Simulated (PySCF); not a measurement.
**FH₈PSi₃: core binding energies at several levels of theory**

How much do the core binding energies of FH₈PSi₃ (`F[Si]([SiH3])([SiH3])P`) depend on the level of theory, and what does each level cost?

Computed with PySCF 2.14.0, with density-fitted response routines of our own, on a single molecule in the gas phase. Atoms count from 0, in the outputs and in this text.

### 1 Starting geometry

13 atoms, charge 0, multiplicity 1; geometry from: GFN2-xTB. The atoms were then displaced at random by about 0.01 Å, so the start is not that level's minimum.

Bonds of the start (Å): F0–Si1 1.64, Si1–Si2 2.33, Si1–Si3 2.31, Si1–P4 2.26, Si2–H5 1.48, Si2–H6 1.47, Si2–H7 1.48, Si3–H8 1.48, Si3–H9 1.49, Si3–H10 1.45, P4–H11 1.40, P4–H12 1.38.

### 2 Relaxing the molecule at PBE0-D3(BJ)/def2-SVP

What the job is given:

```
{"job": {"xc": "PBE0", "basis": "def2-SVP", "d3": "d3bj", "grid": 1, "shake": 0.01, "kind": "geom"}, "charge": 0, "multiplicity": 1}
F      0.292330    -0.338500    -2.081760
Si    -0.086130    -0.000580    -0.518160
Si     2.000900     0.469790     0.404110
Si    -1.367400    -1.798990     0.160940
P     -1.428170     1.810660    -0.716640
H      2.700780     1.615740    -0.213030
H      1.886510     0.789640     1.837270
H      2.928500    -0.678090     0.297670
H     -2.633910    -1.975990    -0.587840
H     -1.785570    -1.639420     1.580650
H     -0.644080    -3.049090     0.072300
H     -1.431110     2.044530     0.664950
H     -0.426840     2.733410    -0.910800
```

Launch:

```
$ OMP_NUM_THREADS=1 python probes_run.py task.json out
```

One launch serves the whole session: the jobs run in the order shown.

The log of the run:

```text
step   0  E = -1313.47856762  max force = 0.019744
step   1  E = -1313.48592694  max force = 0.003956
step   2  E = -1313.48632071  max force = 0.002776
step   3  E = -1313.48663846  max force = 0.001269
step   4  E = -1313.48672409  max force = 0.000903
step   5  E = -1313.48676416  max force = 0.000601
step   6  E = -1313.48677639  max force = 0.000363
optimisation converged
```

Wall time 50 s (1 thread of Arm Neoverse V1, shared host); peak memory 0.59 GiB.

Along the way:

```tsv
step	energy from step 0 (eV)	largest force component (eV/Å)
0	0.0000	1.0153
1	-0.2003	0.2034
2	-0.2110	0.1427
3	-0.2196	0.0653
4	-0.2219	0.0464
5	-0.2230	0.0309
6	-0.2234	0.0187
```

Distances of close pairs at the start and the end, largest changes first:

```tsv
bond	before (Å)	after (Å)	change (Å)
P4–H12	1.375	1.431	+0.055
Si3–H10	1.447	1.495	+0.048
Si1–Si3	2.310	2.348	+0.038
P4–H11	1.401	1.432	+0.031
Si2–H6	1.473	1.497	+0.024
Si2–H5	1.478	1.495	+0.017
Si2–H7	1.480	1.495	+0.015
Si1–Si2	2.330	2.344	+0.015
```

The end geometry stands in the next job.

```tsv
at the end point	value
point group (found at 0.08 Å tolerance)	C1
rotational constants (GHz, main isotopes)	1.513, 1.441, 1.052
dipole moment (D)	1.65
```

### 3 Core holes by ΔSCF: SCAN, X2C

What the job is given:

```
{"job": {"kind": "xps"}, "charge": 0, "multiplicity": 1}
F      0.263785    -0.308416    -2.316360
Si    -0.082596     0.028671    -0.748100
Si     1.923138     0.412330     0.403150
Si    -1.283098    -1.760456     0.185084
P     -1.434010     1.850928    -0.705495
H      2.631614     1.595497    -0.174132
H      1.564686     0.707725     1.825883
H      2.830388    -0.775421     0.367588
H     -2.578883    -1.966994    -0.529232
H     -1.560648    -1.420164     1.615944
H     -0.478203    -3.018634     0.133065
H     -1.423302     1.840924     0.726621
H     -0.365360     2.798087    -0.793463
```

With the program's defaults for keys left out, this is: delta-SCF UKS SCAN, pcX-2 on the ionised atom, pcseg-1 elsewhere, spin-free X2C.

The log of the run:

```text
ground state, core basis on atom 0 (F), 157 functions
  cycle   1  E = -1316.92507597  |g| = 6.44e-01
  cycle   2  E = -1316.67385755  |g| = 1.43e+00
  cycle   3  E = -1316.99040308  |g| = 8.31e-02
  cycle   4  E = -1316.99165682  |g| = 5.19e-02
  cycle   5  E = -1316.99253248  |g| = 1.24e-02
  cycle   6  E = -1316.99258110  |g| = 4.02e-03
  cycle   7  E = -1316.99258890  |g| = 7.40e-04
  cycle   8  E = -1316.99259000  |g| = 2.71e-04
  E(ground) = -1317.10456942 Eh
hole in F 1s of atom 0
  cycle   1  E = -1290.65037673  |g| = 2.59e+00
  cycle   2  E = -1290.48111353  |g| = 2.17e+00
  cycle   3  E = -1291.48573609  |g| = 3.65e-01
  cycle   4  E = -1291.50847885  |g| = 2.54e-01
  cycle   5  E = -1291.56151176  |g| = 4.09e-02
  cycle   6  E = -1291.56253929  |g| = 1.91e-02
  cycle   7  E = -1291.56284977  |g| = 2.97e-03
  cycle   8  E = -1291.56285466  |g| = 1.33e-03
  cycle   9  E = -1291.56285464  |g| = 3.22e-04
  E(ion) = -1291.68069741 Eh   <S^2> = 0.7567   hole on atom = 1.000   binding energy = 691.819 eV
ground state, core basis on atom 1 (Si), 168 functions
  cycle   1  E = -1317.04371988  |g| = 3.07e-01
  cycle   2  E = -1317.03930084  |g| = 2.01e-01
  cycle   3  E = -1317.04019733  |g| = 1.82e-01
  cycle   4  E = -1317.04558963  |g| = 1.09e-02
  cycle   5  E = -1317.04561159  |g| = 2.36e-03
  cycle   6  E = -1317.04561500  |g| = 4.60e-04
  E(ground) = -1317.11432378 Eh
hole in Si 1s of atom 1
  cycle   1  E = -1248.07163483  |g| = 4.35e+00
  cycle   2  E = -1247.25521908  |g| = 2.50e+00
  cycle   3  E = -1247.88612751  |g| = 1.25e+00
  cycle   4  E = -1249.03609507  |g| = 4.19e-01
  cycle   5  E = -1249.14272911  |g| = 1.78e-01
  cycle   6  E = -1249.15222777  |g| = 1.07e-01
  cycle   7  E = -1249.15607241  |g| = 2.33e-02
  cycle   8  E = -1249.15646939  |g| = 6.47e-03
  cycle   9  E = -1249.15649972  |g| = 2.25e-03
  cycle  10  E = -1249.15650319  |g| = 5.10e-04
  cycle  11  E = -1249.15650459  |g| = 1.74e-04
  E(ion) = -1249.23409058 Eh   <S^2> = 0.7526   hole on atom = 1.000   binding energy = 1847.115 eV
hole in Si 2p of atom 1
  cycle   1  E = -1312.73339167  |g| = 1.25e+00
  cycle   2  E = -1311.98549695  |g| = 1.52e+00
  cycle   3  E = -1312.93404007  |g| = 4.35e-01
  cycle   4  E = -1313.06698273  |g| = 1.43e-01
  cycle   5  E = -1313.07816672  |g| = 6.75e-02
  cycle   6  E = -1313.08066476  |g| = 1.99e-02
  cycle   7  E = -1313.08077219  |g| = 9.15e-03
  cycle   8  E = -1313.08082388  |g| = 1.98e-03
  cycle   9  E = -1313.08082574  |g| = 3.75e-04
  E(ion) = -1313.16100731 Eh   <S^2> = 0.7515   hole on atom = 1.002   binding energy = 107.575 eV
  2p3/2 = 107.316 eV   2p1/2 = 107.942 eV
ground state, core basis on atom 2 (Si), 168 functions
  cycle   1  E = -1317.03644891  |g| = 2.86e-01
  cycle   2  E = -1317.03644967  |g| = 3.58e-02
  cycle   3  E = -1317.03624787  |g| = 3.70e-02
  cycle   4  E = -1317.03667439  |g| = 8.84e-03
  cycle   5  E = -1317.03669674  |g| = 2.23e-03
  cycle   6  E = -1317.03669401  |g| = 2.15e-04
  E(ground) = -1317.10572165 Eh
hole in Si 1s of atom 2
  cycle   1  E = -1248.10292647  |g| = 4.35e+00
  cycle   2  E = -1247.55155690  |g| = 2.33e+00
  cycle   3  E = -1248.15537637  |g| = 1.10e+00
  cycle   4  E = -1249.07022747  |g| = 3.89e-01
  cycle   5  E = -1249.15612404  |g| = 2.04e-01
  cycle   6  E = -1249.17616322  |g| = 6.98e-02
  cycle   7  E = -1249.17773962  |g| = 3.25e-02
  cycle   8  E = -1249.17828251  |g| = 6.06e-03
  cycle   9  E = -1249.17830452  |g| = 2.37e-03
  cycle  10  E = -1249.17830921  |g| = 3.51e-04
  E(ion) = -1249.25517891 Eh   <S^2> = 0.7524   hole on atom = 1.000   binding energy = 1846.307 eV
hole in Si 2p of atom 2
  cycle   1  E = -1312.76088337  |g| = 1.23e+00
  cycle   2  E = -1312.19846793  |g| = 1.32e+00
  cycle   3  E = -1312.95368715  |g| = 4.15e-01
  cycle   4  E = -1313.08460553  |g| = 1.50e-01
  cycle   5  E = -1313.09601258  |g| = 7.28e-02
  cycle   6  E = -1313.09848930  |g| = 2.52e-02
  cycle   7  E = -1313.09872723  |g| = 7.57e-03
  cycle   8  E = -1313.09876208  |g| = 2.53e-03
  cycle   9  E = -1313.09876656  |g| = 5.58e-04
  cycle  10  E = -1313.09876685  |g| = 1.45e-04
  E(ion) = -1313.17958437 Eh   <S^2> = 0.7522   hole on atom = 1.002   binding energy = 106.836 eV
  2p3/2 = 106.625 eV   2p1/2 = 107.248 eV
ground state, core basis on atom 4 (P), 168 functions
  cycle   1  E = -1317.05809042  |g| = 3.40e-01
  cycle   2  E = -1317.05784647  |g| = 4.28e-02
  cycle   3  E = -1317.05721986  |g| = 6.10e-02
  cycle   4  E = -1317.05855043  |g| = 4.13e-03
  cycle   5  E = -1317.05855191  |g| = 1.57e-03
  cycle   6  E = -1317.05855374  |g| = 2.53e-04
  E(ground) = -1317.13928970 Eh
hole in P 1s of atom 4
  cycle   1  E = -1236.88929551  |g| = 4.72e+00
  cycle   2  E = -1235.59721103  |g| = 2.48e+00
  cycle   3  E = -1230.96960688  |g| = 2.18e+00
  cycle   4  E = -1237.97240222  |g| = 3.11e-01
  cycle   5  E = -1238.01263734  |g| = 2.29e-01
  cycle   6  E = -1238.04733373  |g| = 5.10e-02
  cycle   7  E = -1238.04893267  |g| = 2.04e-02
  cycle   8  E = -1238.04921521  |g| = 5.51e-03
  cycle   9  E = -1238.04922552  |g| = 3.32e-03
  cycle  10  E = -1238.04923056  |g| = 5.47e-04
  cycle  11  E = -1238.04923122  |g| = 2.43e-04
  E(ion) = -1238.13063218 Eh   <S^2> = 0.7520   hole on atom = 1.000   binding energy = 2149.935 eV
hole in P 2p of atom 4
  cycle   1  E = -1311.62674008  |g| = 1.38e+00
  cycle   2  E = -1310.32665677  |g| = 1.63e+00
  cycle   3  E = -1311.73057857  |g| = 6.07e-01
  cycle   4  E = -1312.01487677  |g| = 1.62e-01
  cycle   5  E = -1312.01860555  |g| = 1.36e-01
  cycle   6  E = -1312.02642054  |g| = 3.66e-02
  cycle   7  E = -1312.02688888  |g| = 1.53e-02
  cycle   8  E = -1312.02702790  |g| = 3.97e-03
  cycle   9  E = -1312.02704021  |g| = 1.29e-03
  cycle  10  E = -1312.02704265  |g| = 4.82e-04
  E(ion) = -1312.11810513 Eh   <S^2> = 0.7536   hole on atom = 1.002   binding energy = 136.633 eV
  2p3/2 = 136.397 eV   2p1/2 = 137.288 eV
```

It took 47 s on 1 thread of Arm Neoverse V1, shared host; peak memory 0.71 GiB.

The holes in one table. −ε is the ground-state orbital energy:

```tsv
hole	stands for	environment	ΔSCF (eV; 2p as the shell's mean)	−ε (eV)	⟨S²⟩
F1s on F0	F0	fluorine bonded to Si	691.82	666.4	0.757
Si1s on Si1	Si1	silicon bonded to F, P, 2 Si	1847.12	1794.7	0.753
Si2p on Si1	Si1	silicon bonded to F, P, 2 Si	107.52	97.4	0.752
Si1s on Si2	Si2, Si3	silicon bonded to Si, 3 H	1846.31	1793.6	0.752
Si2p on Si2	Si2, Si3	silicon bonded to Si, 3 H	106.83	96.4	0.752
P1s on P4	P4	phosphorus bonded to Si, 2 H	2149.94	2093.0	0.752
P2p on P4	P4	phosphorus bonded to Si, 2 H	136.69	126.0	0.754
```

Each hole run stands for the others of its class of like atoms.

With the spin-orbit splitting: Si1 2p3/2 107.32, 2p1/2 107.94 eV; Si2 2p3/2 106.62, 2p1/2 107.25 eV; P4 2p3/2 136.40, 2p1/2 137.29 eV. The table gives each 2p level as the mean over the whole 2p shell (two parts 2p3/2, one part 2p1/2), which differs a little from the single hole in the log.

### 4 Core holes by ΔSCF: B3LYP, X2C

The job, as its differences from that of step 3:

```diff
@@ -1,2 +1,2 @@
-{"job": {"kind": "xps"}, "charge": 0, "multiplicity": 1}
+{"job": {"kind": "xps", "xc": "B3LYP"}, "charge": 0, "multiplicity": 1}
 F      0.263785    -0.308416    -2.316360
```

Method: delta-SCF UKS B3LYP, pcX-2 on the ionised atom, pcseg-1 elsewhere, spin-free X2C.

The log of the run:

```text
ground state, core basis on atom 0 (F), 157 functions
  cycle   1  E = -1317.03795044  |g| = 6.13e-01
  cycle   2  E = -1316.87870425  |g| = 1.20e+00
  cycle   3  E = -1317.10101854  |g| = 4.59e-02
  cycle   4  E = -1317.10132501  |g| = 3.27e-02
  cycle   5  E = -1317.10170497  |g| = 3.93e-03
  cycle   6  E = -1317.10171037  |g| = 8.93e-04
  cycle   7  E = -1317.10171003  |g| = 1.87e-04
  E(ground) = -1317.10070284 Eh
hole in F 1s of atom 0
  cycle   1  E = -1290.77034475  |g| = 2.60e+00
  cycle   2  E = -1290.75244865  |g| = 2.12e+00
  cycle   3  E = -1291.65867036  |g| = 2.74e-01
  cycle   4  E = -1291.67630006  |g| = 1.32e-01
  cycle   5  E = -1291.69008228  |g| = 1.78e-02
  cycle   6  E = -1291.69028946  |g| = 6.71e-03
  cycle   7  E = -1291.69032822  |g| = 7.47e-04
  cycle   8  E = -1291.69032693  |g| = 3.27e-04
  E(ion) = -1291.68880312 Eh   <S^2> = 0.7545   hole on atom = 1.000   binding energy = 691.493 eV
ground state, core basis on atom 1 (Si), 168 functions
  cycle   1  E = -1317.11937249  |g| = 1.78e-01
  cycle   2  E = -1317.11812739  |g| = 1.19e-01
  cycle   3  E = -1317.11928703  |g| = 7.94e-02
  cycle   4  E = -1317.12031170  |g| = 7.68e-03
  cycle   5  E = -1317.12032248  |g| = 1.39e-03
  cycle   6  E = -1317.12032303  |g| = 1.46e-04
  E(ground) = -1317.11987522 Eh
hole in Si 1s of atom 1
  cycle   1  E = -1248.18724304  |g| = 4.39e+00
  cycle   2  E = -1247.91651910  |g| = 2.31e+00
  cycle   3  E = -1248.56694109  |g| = 1.01e+00
  cycle   4  E = -1249.20705633  |g| = 3.80e-01
  cycle   5  E = -1249.28417294  |g| = 1.47e-01
  cycle   6  E = -1249.29158659  |g| = 4.79e-02
  cycle   7  E = -1249.29244987  |g| = 9.64e-03
  cycle   8  E = -1249.29252189  |g| = 1.97e-03
  cycle   9  E = -1249.29252323  |g| = 4.33e-04
  E(ion) = -1249.29213466 Eh   <S^2> = 0.7520   hole on atom = 1.000   binding energy = 1845.687 eV
hole in Si 2p of atom 1
  cycle   1  E = -1312.81874576  |g| = 1.24e+00
  cycle   2  E = -1312.44414222  |g| = 1.31e+00
  cycle   3  E = -1313.09832535  |g| = 3.26e-01
  cycle   4  E = -1313.16482357  |g| = 1.13e-01
  cycle   5  E = -1313.16926594  |g| = 6.21e-02
  cycle   6  E = -1313.17092917  |g| = 7.41e-03
  cycle   7  E = -1313.17096601  |g| = 1.88e-03
  cycle   8  E = -1313.17096763  |g| = 5.26e-04
  cycle   9  E = -1313.17096850  |g| = 1.14e-04
  E(ion) = -1313.17059698 Eh   <S^2> = 0.7518   hole on atom = 1.002   binding energy = 107.465 eV
  2p3/2 = 107.210 eV   2p1/2 = 107.831 eV
ground state, core basis on atom 2 (Si), 168 functions
  cycle   1  E = -1317.11206371  |g| = 1.63e-01
  cycle   2  E = -1317.11212311  |g| = 3.31e-02
  cycle   3  E = -1317.11212466  |g| = 2.48e-02
  cycle   4  E = -1317.11224375  |g| = 8.21e-03
  cycle   5  E = -1317.11225134  |g| = 1.14e-03
  cycle   6  E = -1317.11225469  |g| = 1.50e-04
  E(ground) = -1317.11260507 Eh
hole in Si 1s of atom 2
  cycle   1  E = -1248.21837719  |g| = 4.39e+00
  cycle   2  E = -1248.33656101  |g| = 2.09e+00
  cycle   3  E = -1248.96370543  |g| = 7.12e-01
  cycle   4  E = -1249.25226343  |g| = 2.95e-01
  cycle   5  E = -1249.30714416  |g| = 1.07e-01
  cycle   6  E = -1249.31191381  |g| = 2.99e-02
  cycle   7  E = -1249.31221009  |g| = 1.21e-02
  cycle   8  E = -1249.31229304  |g| = 1.63e-03
  cycle   9  E = -1249.31229577  |g| = 4.25e-04
  E(ion) = -1249.31272000 Eh   <S^2> = 0.7519   hole on atom = 1.000   binding energy = 1844.929 eV
hole in Si 2p of atom 2
  cycle   1  E = -1312.84571511  |g| = 1.22e+00
  cycle   2  E = -1312.72263251  |g| = 1.07e+00
  cycle   3  E = -1313.14338132  |g| = 2.41e-01
  cycle   4  E = -1313.18283360  |g| = 9.82e-02
  cycle   5  E = -1313.18803519  |g| = 3.90e-02
  cycle   6  E = -1313.18868030  |g| = 1.04e-02
  cycle   7  E = -1313.18873098  |g| = 1.68e-03
  cycle   8  E = -1313.18873300  |g| = 7.67e-04
  cycle   9  E = -1313.18873365  |g| = 1.69e-04
  E(ion) = -1313.18913223 Eh   <S^2> = 0.7530   hole on atom = 1.002   binding energy = 106.763 eV
  2p3/2 = 106.553 eV   2p1/2 = 107.171 eV
ground state, core basis on atom 4 (P), 168 functions
  cycle   1  E = -1317.14235919  |g| = 1.92e-01
  cycle   2  E = -1317.14248356  |g| = 3.25e-02
  cycle   3  E = -1317.14253165  |g| = 1.72e-02
  cycle   4  E = -1317.14257578  |g| = 5.36e-03
  cycle   5  E = -1317.14258183  |g| = 1.03e-03
  cycle   6  E = -1317.14258077  |g| = 1.12e-04
  E(ground) = -1317.14326695 Eh
hole in P 1s of atom 4
  cycle   1  E = -1237.04530105  |g| = 4.76e+00
  cycle   2  E = -1236.86249337  |g| = 2.28e+00
  cycle   3  E = -1237.36510944  |g| = 1.08e+00
  cycle   4  E = -1238.13683747  |g| = 3.12e-01
  cycle   5  E = -1238.19243186  |g| = 1.12e-01
  cycle   6  E = -1238.19698403  |g| = 5.21e-02
  cycle   7  E = -1238.19785451  |g| = 1.53e-02
  cycle   8  E = -1238.19796941  |g| = 2.40e-03
  cycle   9  E = -1238.19797431  |g| = 8.50e-04
  cycle  10  E = -1238.19797298  |g| = 1.78e-04
  E(ion) = -1238.19865520 Eh   <S^2> = 0.7518   hole on atom = 1.000   binding energy = 2148.192 eV
hole in P 2p of atom 4
  cycle   1  E = -1311.73706991  |g| = 1.37e+00
  cycle   2  E = -1311.62450469  |g| = 1.17e+00
  cycle   3  E = -1312.09364468  |g| = 2.23e-01
  cycle   4  E = -1312.12327370  |g| = 1.01e-01
  cycle   5  E = -1312.12700814  |g| = 4.79e-02
  cycle   6  E = -1312.12790414  |g| = 6.15e-03
  cycle   7  E = -1312.12792574  |g| = 1.12e-03
  cycle   8  E = -1312.12792653  |g| = 4.85e-04
  E(ion) = -1312.12861143 Eh   <S^2> = 0.7525   hole on atom = 1.002   binding energy = 136.456 eV
  2p3/2 = 136.219 eV   2p1/2 = 137.104 eV
```

Wall time 65 s (1 thread of Arm Neoverse V1, shared host); peak memory 0.79 GiB.

The holes in one table. −ε is the ground-state orbital energy:

```tsv
hole	stands for	environment	ΔSCF (eV; 2p as the shell's mean)	−ε (eV)	⟨S²⟩
F1s on F0	F0	fluorine bonded to Si	691.49	671.8	0.755
Si1s on Si1	Si1	silicon bonded to F, P, 2 Si	1845.69	1804.1	0.752
Si2p on Si1	Si1	silicon bonded to F, P, 2 Si	107.42	99.9	0.752
Si1s on Si2	Si2, Si3	silicon bonded to Si, 3 H	1844.93	1803.1	0.752
Si2p on Si2	Si2, Si3	silicon bonded to Si, 3 H	106.76	99.0	0.753
P1s on P4	P4	phosphorus bonded to Si, 2 H	2148.19	2102.4	0.752
P2p on P4	P4	phosphorus bonded to Si, 2 H	136.51	128.2	0.752
```

Each hole run stands for the others of its class of like atoms.

With the spin-orbit splitting: Si1 2p3/2 107.21, 2p1/2 107.83 eV; Si2 2p3/2 106.55, 2p1/2 107.17 eV; P4 2p3/2 136.22, 2p1/2 137.10 eV. The table gives each 2p level as the mean over the whole 2p shell (two parts 2p3/2, one part 2p1/2), which differs a little from the single hole in the log.

[end of part 1 of 4]
